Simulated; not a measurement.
# Y3HgTe3: one candidate structure, part 2 of 3

Aim: relax Y3HgTe3 from this start, Ca3PCl3 type (Pm-3m, No. 221), and see where it ends.

DFT PBE, scalar-relativistic, plane waves, PAW. Earlier steps stand in the parts before.

### Step 3. The relaxation

Input file input.yaml:

```yaml
crystal:
  lattice:
    - [5.9929021771, 0.0, 0.0]
    - [0.0, 5.9929021771, 0.0]
    - [0.0, 0.0, 5.9929021771]
  atoms:
    - { symbol: "Y", position: [0.5, 0.0, 0.0] }
    - { symbol: "Y", position: [0.0, 0.5, 0.0] }
    - { symbol: "Y", position: [0.0, 0.0, 0.5] }
    - { symbol: Hg, position: [0.0, 0.0, 0.0] }
    - { symbol: Te, position: [0.0, 0.5, 0.5] }
    - { symbol: Te, position: [0.5, 0.0, 0.5] }
    - { symbol: Te, position: [0.5, 0.5, 0.0] }
basis:
  ecutwfc: 420
kpoints:
  mp_grid: { grid: [6, 6, 6] }
hamiltonian:
  xc: pbe
scf:
  occupations: { method: gaussian, width: 0.1 }
output:
  forces: true
  stress: true
  eigenvalues: true
relax:
  adjacent_minimum: "off"
  f_tol: 0.01
  max_steps: 80
  cell: { stress_tol: 0.05 }
```

Run with:

```bash
dft run input.yaml --threads 1 --pin off --max-ram 2560MiB --backend cpu --events-out ev --progress --plain --runs-dir out
```

What it wrote:

```text
Warning: RAYON_NUM_THREADS=1 ignored (pool sized by the plan → 1); use --threads N
Engine: dft, aarch64-unknown-linux-gnu
Pseudopotentials: kind: paw
Pseudopotential: Y, paw, valence charge 11, recommended cutoff 420 eV (normal), Y.paw
Pseudopotential: Hg, paw, valence charge 20, recommended cutoff 420 eV (normal), Hg.paw
Pseudopotential: Te, paw, valence charge 16, recommended cutoff 420 eV (normal), Te.paw
Functional definition: PBE
  parameter kappa = 0.804
  parameter beta = 0.06672455060314922
  exchange = pbe_x(kappa = kappa, mu = beta*pi^2/3)
  correlation = pbe_c(beta = beta)
Crystal: 7 atoms, lattice volume = 215.234 Å³
Basis set: ecut = 420 eV, 4169 PW (Γ), exchange–correlation on 90×90×90 points (8 copies of the dense FFT grid, shifted against one another)
Bands: 61, of which v1, the nominal top of the filled ones, is band 51 counted from 1 (50 counted from 0)
Symmetry: 48 space group operations
Space group: Pm-3m (ITA 221), of the structure as read, at distance tolerance 6.0e-5 Å
k-points: 20 of 216
Non-local potential: Y, projectors of the file, l = 0: 3, l = 1: 2, l = 2: 2, l = 3: 1
Non-local potential: Hg, projectors of the file, l = 0: 3, l = 1: 2, l = 2: 2, l = 3: 1
Non-local potential: Te, projectors of the file, l = 0: 2, l = 1: 2, l = 2: 2, l = 3: 2
PAW form: soft (Blöchl's): semilocal exchange-correlation on the pseudo side does not see the compensation charge
PAW one-centre angular grid: Y, 590 points (default); XC on 64 Gauss nodes
PAW one-centre angular grid: Hg, 590 points (default); XC on 64 Gauss nodes
PAW one-centre angular grid: Te, 590 points (default); XC on 64 Gauss nodes
Initial density: superposition of atomic densities (neutral atoms: chi_scale 0, normalization atom), corrected by the library's trained network
Initial wavefunctions: pseudopotential atomic-orbital guess
Functional: x = pbe(κ = 0.804, μ = 0.2195149727645171), c = pbe(β = 0.06672455060314922)
SCF iter   1: F=—  HF=-46305.819568 eV  |F-HF|=—  |Δ(HF+E_count)|=         —  Δρ=4.12e-3  dr2=1.76e-1  ethr=1.77e-3  ⟨swp⟩=6.4  Hψ=4437  notcnv=0  defer=3
preconditioner: auto → LDOS  [metal: Δε(μ)=0.041 eV  Ē_g=7.324 eV  σ=0.100 eV  W_gap=0.22  n_scr=56 (ndim 8)  ℏωp=15.8 eV  f_vac=0.029  D(μ)=5.73/eV (n_scr^D=32)  β→1.0]
SCF iter   2: F=—  HF=-46305.787605 eV  |F-HF|=—  |Δ(HF+E_count)|=   3.20e-2  Δρ=2.90e-3  dr2=3.53e-2  ethr=1.75e-4  ⟨swp⟩=2.0  Hψ=1884  notcnv=0  defer=19
SCF iter   3: F=—  HF=-46305.780909 eV  |F-HF|=—  |Δ(HF+E_count)|=   6.70e-3  Δρ=1.21e-3  dr2=1.08e-2  ethr=3.50e-5  ⟨swp⟩=2.0  Hψ=1550  notcnv=0  defer=19
SCF iter   4: F=—  HF=-46305.779411 eV  |F-HF|=—  |Δ(HF+E_count)|=   1.50e-3  Δρ=7.03e-4  dr2=1.71e-3  ethr=1.07e-5  ⟨swp⟩=2.0  Hψ=1468  notcnv=0  defer=19
SCF iter   5: F=—  HF=-46305.779180 eV  |F-HF|=—  |Δ(HF+E_count)|=   2.30e-4  Δρ=4.24e-4  dr2=6.79e-4  ethr=1.69e-6  ⟨swp⟩=2.0  Hψ=2136  notcnv=0  defer=18
SCF iter   6: F=—  HF=-46305.779012 eV  |F-HF|=—  |Δ(HF+E_count)|=   1.68e-4  Δρ=1.38e-4  dr2=4.54e-5  ethr=6.72e-7  ⟨swp⟩=2.0  Hψ=1719  notcnv=0  defer=18
SCF iter   7: F=—  HF=-46305.778975 eV  |F-HF|=—  |Δ(HF+E_count)|=   3.66e-5  Δρ=3.68e-5  dr2=5.63e-6  ethr=4.49e-8  ⟨swp⟩=2.0  Hψ=1757  notcnv=0  defer=15
SCF iter   8: F=-46305.778975 eV  HF=-46305.778975 eV  |F-HF|=2.19e-8  |Δ(HF+E_count)|=   4.22e-8  Δρ=5.99e-6  dr2=9.14e-8  ethr=9.90e-11  ⟨swp⟩=10.1  Hψ=6474  notcnv=0
SCF 1 converged in 8 iterations: F = -46305.778975 eV  dr2 = 9.14e-8
relax step   1: F+E_penalty+E_count = -46305.77897535 eV  Δ(F+E_penalty+E_count) = +0.000e0 eV  max|allowed force component| = 1.262e-28 eV/Å  Δτ_max = 0.0000 Å  P = +3.923 GPa  Ω = 215.234 Å³  (8 SCF iters, dr2 threshold 1.00e-7 eV, accepted)
Crystal: 7 atoms, lattice volume = 243.922 Å³
Basis set: ecut = 420 eV, 4801 PW (Γ), exchange–correlation on 90×90×90 points (8 copies of the dense FFT grid, shifted against one another)
Initial density: handed on by an earlier stage of this run
Initial wavefunctions: those handed on with the density
iter 1 solved again at ethr=5.31e-4 eV; its pass at ethr=3.10e-3 eV (dr2=5.37e-1 eV) is discarded
SCF iter   1: F=—  HF=-46306.007691 eV  |F-HF|=—  |Δ(HF+E_count)|=         —  Δρ=8.40e-3  dr2=5.39e-1  ethr=5.31e-4  ⟨swp⟩=1.1  Hψ=6576  notcnv=0
preconditioner: auto → LDOS  [metal: Δε(μ)=0.024 eV  Ē_g=7.178 eV  σ=0.100 eV  W_gap=0.14  n_scr=56 (ndim 8)  ℏωp=14.8 eV  f_vac=0.043  D(μ)=6.87/eV (n_scr^D=56)  β→1.0]
SCF iter   2: F=—  HF=-46305.928123 eV  |F-HF|=—  |Δ(HF+E_count)|=   7.96e-2  Δρ=1.01e-2  dr2=5.82e-1  ethr=5.31e-4  ⟨swp⟩=3.5  Hψ=2227  notcnv=0
SCF iter   3: F=—  HF=-46305.844835 eV  |F-HF|=—  |Δ(HF+E_count)|=   8.33e-2  Δρ=2.31e-3  dr2=2.51e-2  ethr=5.31e-4  ⟨swp⟩=2.0  Hψ=1874  notcnv=0  defer=58
SCF iter   4: F=—  HF=-46305.843078 eV  |F-HF|=—  |Δ(HF+E_count)|=   1.76e-3  Δρ=1.26e-3  dr2=1.36e-2  ethr=2.49e-5  ⟨swp⟩=2.0  Hψ=1461  notcnv=0  defer=58
SCF iter   5: F=—  HF=-46305.842586 eV  |F-HF|=—  |Δ(HF+E_count)|=   4.92e-4  Δρ=1.09e-3  dr2=7.91e-3  ethr=1.35e-5  ⟨swp⟩=2.0  Hψ=1453  notcnv=0  defer=58
SCF iter   6: F=—  HF=-46305.841707 eV  |F-HF|=—  |Δ(HF+E_count)|=   8.79e-4  Δρ=4.94e-4  dr2=3.25e-3  ethr=7.83e-6  ⟨swp⟩=2.0  Hψ=1249  notcnv=0  defer=58
SCF iter   7: F=—  HF=-46305.841215 eV  |F-HF|=—  |Δ(HF+E_count)|=   4.92e-4  Δρ=1.28e-4  dr2=1.79e-4  ethr=3.22e-6  ⟨swp⟩=1.9  Hψ=1257  notcnv=0  defer=58
SCF iter   8: F=—  HF=-46305.841148 eV  |F-HF|=—  |Δ(HF+E_count)|=   6.69e-5  Δρ=2.78e-5  dr2=2.83e-6  ethr=1.78e-7  ⟨swp⟩=2.0  Hψ=1438  notcnv=0  defer=56
SCF iter   9: F=-46305.841149 eV  HF=-46305.841149 eV  |F-HF|=9.05e-8  |Δ(HF+E_count)|=   1.22e-6  Δρ=5.73e-6  dr2=1.72e-7  ethr=6.93e-10  ⟨swp⟩=11.3  Hψ=5425  notcnv=0
SCF 2 converged in 9 iterations: F = -46305.841149 eV  dr2 = 1.72e-7
relax step   2: F+E_penalty+E_count = -46305.84114908 eV  Δ(F+E_penalty+E_count) = -6.217e-2 eV  max|allowed force component| = 1.828e-29 eV/Å  Δτ_max = 0.0000 Å  P = -2.488 GPa  Ω = 243.922 Å³  energy of the carried Pulay correction = -2.887e-3 eV  (9 SCF iters, dr2 threshold 7.00e-7 eV, accepted)
Crystal: 7 atoms, lattice volume = 231.926 Å³
Basis set: ecut = 420 eV, 4553 PW (Γ), exchange–correlation on 90×90×90 points (8 copies of the dense FFT grid, shifted against one another)
iter 1 solved again at ethr=1.09e-4 eV; its pass at ethr=3.10e-3 eV (dr2=1.10e-1 eV) is discarded
SCF iter   1: F=—  HF=-46305.976261 eV  |F-HF|=—  |Δ(HF+E_count)|=         —  Δρ=3.82e-3  dr2=1.12e-1  ethr=1.09e-4  ⟨swp⟩=1.0  Hψ=5470  notcnv=0
preconditioner: auto → LDOS  [metal: Δε(μ)=0.028 eV  Ē_g=6.957 eV  σ=0.100 eV  W_gap=0.15  n_scr=56 (ndim 8)  ℏωp=15.2 eV  f_vac=0.030  D(μ)=8.16/eV (n_scr^D=80)  β→1.0]
SCF iter   2: F=—  HF=-46305.953724 eV  |F-HF|=—  |Δ(HF+E_count)|=   2.25e-2  Δρ=2.79e-3  dr2=1.54e-2  ethr=1.09e-4  ⟨swp⟩=2.0  Hψ=1660  notcnv=0
SCF iter   3: F=—  HF=-46305.953109 eV  |F-HF|=—  |Δ(HF+E_count)|=   6.15e-4  Δρ=1.63e-3  dr2=7.98e-3  ethr=1.53e-5  ⟨swp⟩=2.0  Hψ=2404  notcnv=0
SCF iter   4: F=—  HF=-46305.951243 eV  |F-HF|=—  |Δ(HF+E_count)|=   1.87e-3  Δρ=5.54e-4  dr2=1.37e-3  ethr=7.90e-6  ⟨swp⟩=2.0  Hψ=1942  notcnv=0
SCF iter   5: F=—  HF=-46305.951080 eV  |F-HF|=—  |Δ(HF+E_count)|=   1.63e-4  Δρ=2.58e-4  dr2=2.91e-4  ethr=1.36e-6  ⟨swp⟩=2.0  Hψ=1471  notcnv=0
SCF iter   6: F=—  HF=-46305.950984 eV  |F-HF|=—  |Δ(HF+E_count)|=   9.62e-5  Δρ=6.96e-5  dr2=2.76e-5  ethr=2.88e-7  ⟨swp⟩=2.1  Hψ=1550  notcnv=0
SCF iter   7: F=—  HF=-46305.950978 eV  |F-HF|=—  |Δ(HF+E_count)|=   6.07e-6  Δρ=2.06e-5  dr2=3.11e-6  ethr=2.74e-8  ⟨swp⟩=2.1  Hψ=2047  notcnv=0
SCF iter   8: F=-46305.950977 eV  HF=-46305.950977 eV  |F-HF|=1.35e-9  |Δ(HF+E_count)|=   3.56e-7  Δρ=5.99e-6  dr2=1.17e-7  ethr=6.93e-10  ⟨swp⟩=10.2  Hψ=5274  notcnv=0
SCF 3 converged in 8 iterations: F = -46305.950977 eV  dr2 = 1.17e-7
relax step   3: F+E_penalty+E_count = -46305.95097736 eV  Δ(F+E_penalty+E_count) = -1.098e-1 eV  max|allowed force component| = 1.417e-29 eV/Å  Δτ_max = 0.0000 Å  P = -0.314 GPa  Ω = 231.926 Å³  energy of the carried Pulay correction = -1.725e-3 eV  (8 SCF iters, dr2 threshold 7.00e-7 eV, accepted)
Crystal: 7 atoms, lattice volume = 230.519 Å³
Basis set: ecut = 420 eV, 4457 PW (Γ), exchange–correlation on 90×90×90 points (8 copies of the dense FFT grid, shifted against one another)
iter 1 solved again at ethr=1.31e-6 eV; its pass at ethr=3.10e-3 eV (dr2=1.33e-3 eV) is discarded
SCF iter   1: F=—  HF=-46305.953029 eV  |F-HF|=—  |Δ(HF+E_count)|=         —  Δρ=4.57e-4  dr2=1.55e-3  ethr=1.31e-6  ⟨swp⟩=2.0  Hψ=5243  notcnv=0
preconditioner: auto → LDOS  [metal: Δε(μ)=0.044 eV  Ē_g=7.073 eV  σ=0.100 eV  W_gap=0.24  n_scr=56 (ndim 8)  ℏωp=15.3 eV  f_vac=0.030  D(μ)=7.36/eV (n_scr^D=56)  β→1.0]
SCF iter   2: F=—  HF=-46305.952700 eV  |F-HF|=—  |Δ(HF+E_count)|=   3.30e-4  Δρ=3.63e-4  dr2=2.77e-4  ethr=1.31e-6  ⟨swp⟩=2.0  Hψ=1644  notcnv=0
SCF iter   3: F=—  HF=-46305.952663 eV  |F-HF|=—  |Δ(HF+E_count)|=   3.65e-5  Δρ=1.70e-4  dr2=9.47e-5  ethr=2.74e-7  ⟨swp⟩=2.0  Hψ=2229  notcnv=0
SCF iter   4: F=—  HF=-46305.952577 eV  |F-HF|=—  |Δ(HF+E_count)|=   8.63e-5  Δρ=6.22e-5  dr2=1.71e-5  ethr=9.38e-8  ⟨swp⟩=2.0  Hψ=2140  notcnv=0
SCF iter   5: F=—  HF=-46305.952576 eV  |F-HF|=—  |Δ(HF+E_count)|=   9.62e-7  Δρ=2.78e-5  dr2=4.04e-6  ethr=1.69e-8  ⟨swp⟩=2.1  Hψ=1491  notcnv=0
SCF iter   6: F=—  HF=-46305.952576 eV  |F-HF|=—  |Δ(HF+E_count)|=   4.01e-7  Δρ=7.54e-6  dr2=3.27e-7  ethr=4.00e-9  ⟨swp⟩=2.2  Hψ=1686  notcnv=0
SCF iter   7: F=-46305.952576 eV  HF=-46305.952576 eV  |F-HF|=2.18e-8  |Δ(HF+E_count)|=   7.18e-8  Δρ=2.33e-6  dr2=3.41e-8  ethr=2.44e-10  ⟨swp⟩=6.1  Hψ=4370  notcnv=0
SCF 4 converged in 7 iterations: F = -46305.952576 eV  dr2 = 3.41e-8
relax step   4: F+E_penalty+E_count = -46305.95257560 eV  Δ(F+E_penalty+E_count) = -1.598e-3 eV  max|allowed force component| = 9.767e-30 eV/Å  Δτ_max = 0.0000 Å  P = -0.017 GPa  Ω = 230.519 Å³  energy of the carried Pulay correction = -1.584e-3 eV  (7 SCF iters, dr2 threshold 2.46e-7 eV, accepted)
Initial wavefunctions: pseudopotential atomic-orbital guess (no wavefunctions were taken with the density)
iter 1 solved again at ethr=3.26e-7 eV; its pass at ethr=3.10e-3 eV (dr2=3.30e-4 eV) is discarded
SCF iter   1: F=—  HF=-46305.950497 eV  |F-HF|=—  |Δ(HF+E_count)|=         —  Δρ=2.84e-4  dr2=5.66e-6  ethr=3.26e-7  ⟨swp⟩=4.0  Hψ=7525  notcnv=0
preconditioner: auto → LDOS  [metal: Δε(μ)=0.043 eV  Ē_g=7.086 eV  σ=0.100 eV  W_gap=0.23  n_scr=56 (ndim 8)  ℏωp=15.3 eV  f_vac=0.030  D(μ)=7.26/eV (n_scr^D=56)  β→1.0]
SCF iter   2: F=—  HF=-46305.954055 eV  |F-HF|=—  |Δ(HF+E_count)|=   3.56e-3  Δρ=1.97e-5  dr2=9.51e-7  ethr=5.61e-9  ⟨swp⟩=2.9  Hψ=2272  notcnv=0
SCF iter   3: F=—  HF=-46305.954054 eV  |F-HF|=—  |Δ(HF+E_count)|=   5.71e-7  Δρ=1.18e-5  dr2=3.48e-7  ethr=9.41e-10  ⟨swp⟩=2.0  Hψ=2234  notcnv=0
SCF iter   4: F=—  HF=-46305.954055 eV  |F-HF|=—  |Δ(HF+E_count)|=   5.40e-7  Δρ=2.50e-6  dr2=1.71e-8  ethr=3.45e-10  ⟨swp⟩=2.0  Hψ=2211  notcnv=0
SCF iter   5: F=—  HF=-46305.954055 eV  |F-HF|=—  |Δ(HF+E_count)|=   4.83e-8  Δρ=1.03e-6  dr2=3.92e-9  ethr=1.69e-11  ⟨swp⟩=2.0  Hψ=2215  notcnv=0
SCF iter   6: F=—  HF=-46305.954055 eV  |F-HF|=—  |Δ(HF+E_count)|=   1.83e-9  Δρ=2.31e-7  dr2=2.33e-10  ethr=3.88e-12  ⟨swp⟩=2.1  Hψ=1713  notcnv=0
SCF iter   7: F=-46305.954055 eV  HF=-46305.954055 eV  |F-HF|=2.18e-11  |Δ(HF+E_count)|=  2.91e-11  Δρ=1.16e-7  dr2=6.97e-11  ethr=1.00e-12  ⟨swp⟩=6.2  Hψ=4533  notcnv=0
SCF 5 converged in 7 iterations: F = -46305.954055 eV  dr2 = 6.97e-11
relax step   5: F+E_penalty+E_count = -46305.95405458 eV  Δ(F+E_penalty+E_count) = -1.479e-3 eV  max|allowed force component| = 7.504e-30 eV/Å  Δτ_max = 0.0000 Å  P = -0.019 GPa  Ω = 230.519 Å³  stress off target by 1.95e-2 GPa  SCF on the basis re-selected at this cell (its energy is not comparable with the rows above)  (7 SCF iters)
basis re-selected at this cell: Δ(F+E_penalty+E_count) = -1.479e-3 eV, ΔP = -0.003 GPa vs the last step (what re-selecting the basis moved, of the pressure what is left beyond the Pulay correction that the steps carried, after the strain that the cell walked since its last selection, with what the two solves' SCF thresholds leave and, on support functions, any second-order correction that the steps lacked; it is no measure of the basis error at this ecutwfc). This SCF's stress stands 1.95e-2 GPa from its target on what of the cell is left free (relax.cell.stress_tol is 5.00e-2 GPa) and its largest allowed force component is 7.50e-30 eV/Å (relax.f_tol is 1.00e-2 eV/Å): within both
SCF converged after 7 iterations
Free energy (F): -46305.954055 eV
Harris-Foulkes:  -46305.954055 eV  (|F-HF|=2.18e-11)
Internal energy: -46305.917752 eV  (E = F + TS)
E sigma→0 (E₀):  -46305.935904 eV
Entropy (-TS):   -0.036302 eV (-5.186 meV/atom)
Fermi energy:    8.796430 eV
--- Per-component energies (eV) ---
  E_band       = -1660.415415
  E_kinetic    = 2060.779133
  E_local      = -9487.039677  (includes V_loc(G=0)·N_el)
  E_nonlocal   = -711.667040
  E_hartree    = 4697.284259
  E_xc         = -1115.298610
  E_vxc        = -1174.752980  (∫ρ·V_xc dr)
  E_paw        = -32407.698679  (= ΣΔE_a)
  E_vpaw       = -1742.303987  (= ΣTr[D̂ρ^β])
  E_aug_tail   = 0.000365  (compensation charges beyond the density's cutoff)
  E_ewald      = -9342.277504
  E_smearing   = -0.036302  (= −TS)
  E_closure    = 0.000000  (closes the sum)
  Σ components = -46305.954055   (vs F -46305.954055, Δ=0.00e0)
--- Forces (eV/Å), atoms counted from 1 ---
  atom   1  Y     -0.00000000     0.00000000     0.00000000
  atom   2  Y     -0.00000000    -0.00000000    -0.00000000
  atom   3  Y      0.00000000     0.00000000     0.00000000
  atom   4  Hg    -0.00000000     0.00000000    -0.00000000
  atom   5  Te     0.00000000    -0.00000000     0.00000000
  atom   6  Te    -0.00000000     0.00000000     0.00000000
  atom   7  Te     0.00000000     0.00000000     0.00000000
  max |Σ_I F_I| component: 1.22e-29 eV/Å
--- Stress (GPa, compression-positive) ---
       -0.019483      -0.000000       0.000000
       -0.000000      -0.019483      -0.000000
        0.000000      -0.000000      -0.019483
  P = ⅓ Tr σ = -0.0195 GPa (-0.195 kbar)
--- Band table (eV; the first three rows and the last of 20) ---
  k-point 0: bands = ["-106.6722", "-55.0780", "-55.0780", "-55.0780", "-34.1628", "-34.1579", "-34.1579", "-27.2104", "-27.2100", "-27.2100", "-27.1863", "-27.1863", "-27.1863", "-27.1300", "-27.1300", "-27.1300", "-27.1280", "-27.1280", "-27.1280", "-27.1187", "-27.1185", "-27.1185", "-14.1872", "-14.1872", "-14.1872", "-14.1543", "-14.1543", "-14.1543", "-14.1259", "-14.1259", "-14.1259", "-2.1179", "-1.4857", "-1.4857", "1.2675", "1.2675", "1.4942", "1.4942", "1.4942", "3.2184", "5.9883", "5.9883", "5.9883", "7.2605", "7.2605", "7.2605", "8.4785", "8.4785", "8.4785", "9.2954", "9.2954", "9.2954", "10.7326", "10.7326", "10.7326", "10.9811", "10.9811", "11.1670", "11.2798", "11.2798", "11.2798"]
  k-point 1: bands = ["-106.6722", "-55.0780", "-55.0780", "-55.0780", "-34.1624", "-34.1582", "-34.1579", "-27.2106", "-27.2102", "-27.2100", "-27.1863", "-27.1863", "-27.1863", "-27.1300", "-27.1299", "-27.1299", "-27.1281", "-27.1281", "-27.1280", "-27.1188", "-27.1186", "-27.1186", "-14.1849", "-14.1849", "-14.1846", "-14.1549", "-14.1549", "-14.1543", "-14.1318", "-14.1276", "-14.1276", "-2.0576", "-1.5097", "-1.4420", "1.2655", "1.3011", "1.4944", "1.4993", "1.4993", "3.2508", "5.9299", "6.0410", "6.0410", "6.8572", "7.1539", "7.1539", "8.2094", "8.2663", "8.2663", "9.3464", "9.4128", "9.4128", "10.0498", "10.6271", "10.8170", "10.8170", "11.0271", "11.3612", "11.4841", "11.4841", "11.4904"]
  k-point 2: bands = ["-106.6722", "-55.0780", "-55.0780", "-55.0780", "-34.1615", "-34.1588", "-34.1577", "-27.2110", "-27.2107", "-27.2101", "-27.1863", "-27.1863", "-27.1863", "-27.1300", "-27.1295", "-27.1295", "-27.1285", "-27.1285", "-27.1280", "-27.1189", "-27.1188", "-27.1186", "-14.1795", "-14.1795", "-14.1765", "-14.1568", "-14.1568", "-14.1544", "-14.1463", "-14.1310", "-14.1310", "-1.9048", "-1.5877", "-1.3508", "1.2611", "1.3656", "1.4950", "1.5098", "1.5098", "3.3097", "5.8893", "6.1917", "6.1917", "6.2254", "6.8853", "6.8853", "7.7868", "8.0267", "8.0267", "8.8940", "9.4031", "9.4031", "9.4764", "10.3947", "11.0485", "11.1629", "11.1629", "11.5246", "11.6809", "11.8697", "11.8697"]
  k-point 19: bands = ["-106.6722", "-55.0780", "-55.0780", "-55.0780", "-34.1587", "-34.1587", "-34.1587", "-27.2120", "-27.2120", "-27.2120", "-27.1867", "-27.1862", "-27.1862", "-27.1292", "-27.1292", "-27.1292", "-27.1289", "-27.1289", "-27.1289", "-27.1193", "-27.1193", "-27.1193", "-14.2130", "-14.1968", "-14.1968", "-14.1968", "-14.1370", "-14.1370", "-14.1198", "-14.1198", "-14.1198", "-1.3385", "-1.3385", "-1.3385", "1.4860", "1.4860", "1.5652", "1.5652", "1.5652", "4.2119", "4.7674", "4.7674", "4.7674", "5.5255", "6.2533", "6.2533", "6.2533", "8.4646", "8.4646", "8.4646", "8.5405", "8.5405", "11.6945", "11.6945", "11.6945", "12.0897", "12.0897", "12.0897", "12.2505", "12.2505", "12.3084"]
--- Relaxed structure (4 steps of the walk, 4 accepted, 1 SCFs on fresh bases) ---
  F+E_penalty+E_count = -46305.95405458 eV   max|allowed force component| = 7.504e-30 eV/Å   (the final SCF, on the basis selected at the relaxed cell)
  cell:  # Å, volume = 230.5188 Å³
    - [6.131529358441809, -3.847847534723665e-33, -2.6963019221421305e-33]
    - [-3.847847534723665e-33, 6.131529358441809, 5.135813185032629e-34]
    - [-2.6963019221421305e-33, 5.135813185032629e-34, 6.131529358441809]
  atoms:
    - { symbol: Y, position: [0.5, 2.0812435769949837e-34, -1.163047881261731e-34] }
    - { symbol: Y, position: [-1.3466870204115142e-34, 0.5, -3.060652319107153e-35] }
    - { symbol: Y, position: [8.508613447125193e-34, 1.6527522523198165e-34, 0.5] }
    - { symbol: Hg, position: [5.937665499069063e-34, -5.203108942488214e-34, 5.509174174391314e-35] }
    - { symbol: Te, position: [-3.060652319112706e-34, 0.5, 0.5] }
    - { symbol: Te, position: [0.5, 3.6727827829348784e-35, 0.5] }
    - { symbol: Te, position: [0.5, 0.5, 5.509174174403006e-35] }
```

It took 81 s on 1 thread of Arm Neoverse V2, shared host; peak memory 0.6 GiB.

The steps of the relaxation:

```csv
step,energy from step 1 (eV/cell),largest force component (eV/Å),pressure (GPa),volume (Å³)
1,0.0000,0.0000,3.92,215.23
2,-0.0622,0.0000,-2.49,243.92
3,-0.1720,0.0000,-0.31,231.93
4,-0.1736,0.0000,-0.02,230.52
5,-0.1751,0.0000,-0.02,230.52
```

Step 1 is the start. Step 5 repeats the geometry before it on a plane-wave basis chosen anew for that cell, so its energy need not be comparable with the rows above.

|  | before | after | change |
| --- | --- | --- | --- |
| a (Å) | 5.993 | 6.132 | +2.3 % |
| b (Å) | 5.993 | 6.132 | +2.3 % |
| c (Å) | 5.993 | 6.132 | +2.3 % |
| volume (Å³/atom) | 30.75 | 32.93 | +7.1 % |
| shortest distance (Å) | 2.996 | 3.066 | +2.3 % |
| space group (0.01 Å) | Pm-3m | Pm-3m | same |

Forces and stress were held to the start's 48 operations: a distortion of lower symmetry was not tested.

(Part 2 of 3 ends here.)
